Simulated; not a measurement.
# Tl2Te: a trial structure relaxed, part 2 of 2

Where does Tl2Te go from the start given, MgGa2 type (P6_3/mmc, No. 194)?

DFT PBE, scalar-relativistic, plane waves, PAW. Earlier steps stand in the parts before.

**4. Relaxation repeated**

File input.yaml:

```yaml
crystal:
  lattice:
    - [4.6253397161, 0.0, 0.0]
    - [-2.312669858, 4.0056616952, 0.0]
    - [0.0, 0.0, 12.7329029914]
  atoms:
    - { symbol: Tl, position: [0.3333333333, 0.6666666667, 0.3969057494] }
    - { symbol: Tl, position: [0.6666666667, 0.3333333333, 0.8969057494] }
    - { symbol: Tl, position: [0.3333333333, 0.6666666667, 0.1030942506] }
    - { symbol: Tl, position: [0.6666666667, 0.3333333333, 0.6030942506] }
    - { symbol: Te, position: [0.0, 0.0, 0.25] }
    - { symbol: Te, position: [0.0, 0.0, 0.75] }
basis:
  ecutwfc: 420
kpoints:
  mp_grid: { grid: [12, 12, 4] }
hamiltonian:
  xc: pbe
scf:
  occupations: { method: gaussian, width: 0.1 }
output:
  forces: true
  stress: true
  eigenvalues: true
relax:
  adjacent_minimum: "off"
  f_tol: 0.01
  max_steps: 80
  cell: { stress_tol: 0.05 }
```

Run with:

```sh
> dft run input.yaml --threads 1 --pin off --max-ram 2560MiB --backend cpu --events-out ev --progress --plain --runs-dir out
```

Output (excerpt; [...] marks lines left out):

```text
Warning: RAYON_NUM_THREADS=1 ignored (pool sized by the plan → 1); use --threads N
[...]
Pseudopotentials: kind: paw
Pseudopotential: Tl, paw, valence charge 13, recommended cutoff 420 eV (normal), Tl.paw
Pseudopotential: Te, paw, valence charge 16, recommended cutoff 420 eV (normal), Te.paw
Functional definition: PBE
[...]
Crystal: 6 atoms, lattice volume = 235.909 Å³
Basis set: ecut = 420 eV, 4657 PW (Γ), exchange–correlation on 64×64×180 points (8 copies of the dense FFT grid, shifted against one another)
Bands: 51, of which v1, the nominal top of the filled ones, is band 42 counted from 1 (41 counted from 0)
Symmetry: 24 space group operations
Space group: P63/mmc (ITA 194), of the structure as read, at distance tolerance 6.2e-5 Å
k-points: 57 of 576
[...]
SCF iter   1: F=—  HF=-59738.255390 eV  |F-HF|=—  |Δ(HF+E_count)|=         —  Δρ=2.19e-3  dr2=2.51e-2  ethr=1.77e-3  ⟨swp⟩=6.8  Hψ=11354  notcnv=0
[...]
        0.000000      -0.003773       0.000000
        0.000000       0.000000      -0.006415
  P = ⅓ Tr σ = -0.0047 GPa (-0.047 kbar)
--- Band table (eV; the first three rows and the last of 57) ---
[...]
--- Relaxed structure (1 steps of the walk, 1 accepted, 1 SCFs on fresh bases) ---
  F+E_penalty+E_count = -59738.24387130 eV   max|allowed force component| = 1.811e-4 eV/Å   (the final SCF, on the basis selected at the relaxed cell)
  cell:  # Å, volume = 235.9094 Å³
    - [4.625339716056293, -2.88673496255455e-11, 0.0]
    - [-2.312669858003146, 4.005661695252285, 0.0]
    - [0.0, 0.0, 12.7329029914]
  atoms:
    - { symbol: Tl, position: [0.3333333333333333, 0.6666666666666666, 0.3969057494] }
    - { symbol: Tl, position: [0.6666666666666666, 0.33333333333333337, 0.8969057494000001] }
    - { symbol: Tl, position: [0.3333333333333333, 0.6666666666666666, 0.10309425060000002] }
    - { symbol: Tl, position: [0.6666666666666666, 0.33333333333333337, 0.6030942506000001] }
    - { symbol: Te, position: [0.0, 0.0, 0.25] }
    - { symbol: Te, position: [0.0, 0.0, 0.7500000000000001] }
```

Wall time 36 s (1 thread of Intel Xeon 6975P-C (Granite Rapids), shared host); peak memory 0.79 GiB.

Step by step:

| step | energy from step 1 (eV/cell) | largest force component (eV/Å) | pressure (GPa) | volume (Å³) |
| --- | --- | --- | --- | --- |
| 1 | 0.0000 | 0.0002 | 0.00 | 235.91 |
| 2 | 0.0000 | 0.0002 | 0.00 | 235.91 |

Step 1 is the start. Step 2 repeats the geometry before it on a plane-wave basis chosen anew for that cell, so its energy need not be comparable with the rows above.

|  | before | after | change |
| --- | --- | --- | --- |
| a (Å) | 4.625 | 4.625 | 0.0 % |
| b (Å) | 4.625 | 4.625 | 0.0 % |
| c (Å) | 12.733 | 12.733 | 0.0 % |
| volume (Å³/atom) | 39.32 | 39.32 | 0.0 % |
| shortest distance (Å) | 3.260 | 3.260 | 0.0 % |
| space group (0.01 Å) | P6_3/mmc | P6_3/mmc | same |

The run keeps the 24 symmetry operations of the start, so it could not have lowered the symmetry.

**5. Changing settings: xc rpbe, ecutwfc left out**

input.yaml: that of step 4 with these lines changed.

```diff
@@ -3,3 +3,3 @@
     - [4.6253397161, 0.0, 0.0]
-    - [-2.312669858, 4.0056616952, 0.0]
+    - [-2.312669858, 4.0056616953, 0.0]
     - [0.0, 0.0, 12.7329029914]
@@ -12,4 +12,2 @@
     - { symbol: Te, position: [0.0, 0.0, 0.75] }
-basis:
-  ecutwfc: 420
 kpoints:
@@ -17,3 +15,3 @@
 hamiltonian:
-  xc: pbe
+  xc: rpbe
 scf:
@@ -22,8 +20,3 @@
   forces: true
+  eigenvalues: true
   stress: true
-  eigenvalues: true
-relax:
-  adjacent_minimum: "off"
-  f_tol: 0.01
-  max_steps: 80
-  cell: { stress_tol: 0.05 }
```

Run with:

```sh
> dft run input.yaml --threads 1 --pin off --max-ram 2560MiB --backend cpu --events-out ev --progress --plain --runs-dir out
```

Output (excerpt; [...] marks lines left out):

```text
Warning: RAYON_NUM_THREADS=1 ignored (pool sized by the plan → 1); use --threads N
[...]
[... 3 set-up lines as earlier in the session ...]
Functional definition: RPBE
[...]
Crystal: 6 atoms, lattice volume = 235.909 Å³
Basis set: ecut = 420 eV, 4657 PW (Γ), exchange–correlation on 64×64×180 points (8 copies of the dense FFT grid, shifted against one another)
Bands: 51, of which v1, the nominal top of the filled ones, is band 42 counted from 1 (41 counted from 0)
[... 2 set-up lines as earlier in the session ...]
k-points: 57 of 576
[...]
SCF iter   1: F=—  HF=-59816.156025 eV  |F-HF|=—  |Δ(HF+E_count)|=         —  Δρ=2.55e-3  dr2=1.87e-2  ethr=1.77e-3  ⟨swp⟩=6.9  Hψ=11375  notcnv=0
[...]
SCF iter   7: F=-59816.145812 eV  HF=-59816.145812 eV  |F-HF|=3.53e-7  |Δ(HF+E_count)|=   1.15e-6  Δρ=4.96e-6  dr2=8.27e-8  ethr=1.19e-10  ⟨swp⟩=10.1  Hψ=13074  notcnv=0
[...]
SCF converged after 7 iterations
Free energy (F): -59816.145812 eV
[...]
E sigma→0 (E₀):  -59816.145601 eV
Entropy (-TS):   -0.000422 eV (-0.070 meV/atom)
Fermi energy:    7.296121 eV
[...]
--- Forces (eV/Å), atoms counted from 1 ---
  atom   1  Tl     0.00000000    -0.00000000     0.03805896
  atom   2  Tl    -0.00000000     0.00000000     0.03805896
  atom   3  Tl     0.00000000    -0.00000000    -0.03805896
  atom   4  Tl    -0.00000000     0.00000000    -0.03805896
  atom   5  Te    -0.00000000     0.00000000     0.00000000
  atom   6  Te     0.00000000    -0.00000000     0.00000000
[...]
--- Stress (GPa, compression-positive) ---
        1.371489      -0.000000       0.000000
       -0.000000       1.371489       0.000000
        0.000000       0.000000       1.488581
  P = ⅓ Tr σ = 1.4105 GPa (14.105 kbar)
--- Band table (eV; the first three rows and the last of 57) ---
[...]
```

Run time: 16 s. Hardware: 1 thread of Intel Xeon 6975P-C (Granite Rapids), shared host; peak memory 0.77 GiB.

| run | ending | energy change | pressure (GPa) | gap (eV) | force (eV/Å) | cycles | time |
| --- | --- | --- | --- | --- | --- | --- | --- |
| step 4 | converged | - | 0.0 | 0.00 | 0.00 | - | 36 s |
| variant | converged | not comparable | 1.4 | 0.00 | 0.04 | 7 | 16 s |

A change of functional puts the total energy on another scale; the pressure goes from 0.0 to 1.4 GPa and the largest force goes from 0.00 to 0.04 eV/Å. At this fixed cell a higher pressure means that this functional prefers a larger volume than the reference.

**6. Results**

This closing draws on all 2 parts. Changes of volume or cell count from the first structure of part 1.

Formation energies count from the elements, computed with the same settings in runs not shown here.

| quantity | value |
| --- | --- |
| cell | a = 4.625 Å, b = 4.625 Å, c = 12.733 Å, α = 90.00°, β = 90.00°, γ = 120.00° |
| space group | P6_3/mmc (No. 194) |
| volume | 39.32 Å³/atom |
| gap on the mesh | none (metal) |
| formation energy from the elements | -0.287 eV/atom |

What this shows: The space group stayed P6_3/mmc, and from the first guess the volume went from 31.57 to 39.32 Å³/atom. With -0.29 eV/atom it lies under the elements, which doesn't yet make it stable against other compounds of them. These runs have no spin-orbit coupling; with Te, Tl it would split and shift bands.

Counted by bands, a gap of 0.02 to 0.07 eV stays open on the mesh in 2 runs that read as metallic: the smearing reaches across it.
